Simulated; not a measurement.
# SbOs: one candidate structure, part 2 of 2

Aim: relax SbOs from this start, tungsten carbide type (P-6m2, No. 187), and see where it ends.

DFT PBE, scalar-relativistic, plane waves, PAW.

### Step 4. The relaxation

Input file input.yaml:

```yaml
crystal:
  lattice:
    - [3.8937687691, 0.0, 0.0]
    - [-1.9468843845, 3.3721026705, 0.0]
    - [0.0, 0.0, 3.0320902656]
  atoms:
    - { symbol: Sb, position: [0.0, 0.0, 0.0] }
    - { symbol: Os, position: [0.6666666667, 0.3333333333, 0.5] }
basis:
  ecutwfc: 420
kpoints:
  mp_grid: { grid: [18, 18, 18] }
hamiltonian:
  xc: pbe
scf:
  occupations: { method: gaussian, width: 0.1 }
output:
  forces: true
  stress: true
  eigenvalues: true
relax:
  adjacent_minimum: "off"
  f_tol: 0.01
  max_steps: 80
  cell: { stress_tol: 0.05 }
```

Launch:

```sh
> dft run input.yaml --threads 1 --pin off --max-ram 2560MiB --backend cpu --events-out ev --progress --plain --runs-dir out
```

Log, cut to the lines that bear on the results:

```text
Warning: RAYON_NUM_THREADS=1 ignored (pool sized by the plan → 1); use --threads N
[...]
Pseudopotentials: kind: paw
Pseudopotential: Sb, paw, valence charge 15, recommended cutoff 420 eV (normal), Sb.paw
Pseudopotential: Os, paw, valence charge 16, recommended cutoff 420 eV (normal), Os.paw
Functional definition: PBE
[...]
Crystal: 2 atoms, lattice volume = 39.812 Å³
Basis set: ecut = 420 eV, 743 PW (Γ), exchange–correlation on 54×54×48 points (8 copies of the dense FFT grid, shifted against one another)
Bands: 20, of which v1, the nominal top of the filled ones, is band 16 counted from 1 (15 counted from 0)
Symmetry: 12 space group operations
Space group: P-6m2 (ITA 187), of the structure as read, at distance tolerance 3.4e-5 Å
k-points: 370 of 5832 (time reversal used)
[...]
       -0.008618       0.000000       0.000000
        0.000000      -0.008618       0.000000
        0.000000       0.000000      -0.015639
  P = ⅓ Tr σ = -0.0110 GPa (-0.110 kbar)
--- Band table (eV; the first three rows and the last of 370) ---
  k-point 0: bands = ["-68.7058", "-28.3263", "-28.1294", "-28.1294", "-12.8239", "-12.6625", "-12.6625", "-12.6556", "-12.6556", "3.6572", "12.7251", "12.7251", "12.7883", "16.1891", "16.1891", "19.8545", "19.8545", "20.0607", "20.3080", "24.2577"]
[...]
--- Relaxed structure (3 steps of the walk, 2 accepted, 1 SCFs on fresh bases) ---
  F+E_penalty+E_count = -17867.81249755 eV   max|allowed force component| = 1.937e-17 eV/Å   (the final SCF, on the basis selected at the relaxed cell)
  cell:  # Å, volume = 39.9118 Å³
    - [3.9009275610637744, -2.8920627305524625e-11, 0.0]
    - [-1.9504637805068412, 3.3783023662185605, 0.0]
    - [0.0, 0.0, 3.0285486862479534]
  atoms:
    - { symbol: Sb, position: [-2.7755575615628914e-17, -2.284544846212442e-34, 0.0] }
    - { symbol: Os, position: [0.6666666666666665, 0.3333333333333333, 0.49999999999999994] }
```

Run time: 2 min. Hardware: 1 thread of Arm Neoverse V2, shared host; peak memory 0.58 GiB.

Relaxation path:

```csv
step,energy from step 1 (eV/cell),largest force component (eV/Å),pressure (GPa),volume (Å³)
1,0.0000,0.0000,0.34,39.81
2,0.0005,0.0000,-0.46,40.05
3,-0.0002,0.0000,-0.01,39.91
4,-0.0003,0.0000,-0.01,39.91
```

Step 1 is the start. Step 4 repeats the geometry before it on a plane-wave basis chosen anew for that cell, so its energy need not be comparable with the rows above. Step 2 was tried and not accepted.

|  | before | after | change |
| --- | --- | --- | --- |
| a (Å) | 3.894 | 3.901 | +0.2 % |
| b (Å) | 3.894 | 3.901 | +0.2 % |
| c (Å) | 3.032 | 3.029 | -0.1 % |
| volume (Å³/atom) | 19.91 | 19.96 | +0.3 % |
| shortest distance (Å) | 2.711 | 2.714 | +0.1 % |
| space group (0.01 Å) | P-6m2 | P-6m2 | same |

Forces and stress were held to the start's 12 operations: a distortion of lower symmetry was not tested.

### Step 5. Results

What follows sums up all 2 parts. Changes of volume or cell count from the first structure of part 1.

Formation energies count from the elements, computed with the same settings in runs not shown here.

| quantity | value |
| --- | --- |
| cell | a = 3.901 Å, b = 3.901 Å, c = 3.029 Å, α = 90.00°, β = 90.00°, γ = 120.00° |
| space group | P-6m2 (No. 187) |
| volume | 19.96 Å³/atom |
| gap on the mesh | none (metal) |
| formation energy from the elements | +0.612 eV/atom |

What this shows: The space group stayed P-6m2, and from the first guess the volume went from 18.60 to 19.96 Å³/atom. The formation energy of +0.61 eV/atom is positive, so the elements lie lower than this structure; another structure of the compound can lie lower. The runs treat Os, Sb without spin-orbit coupling.
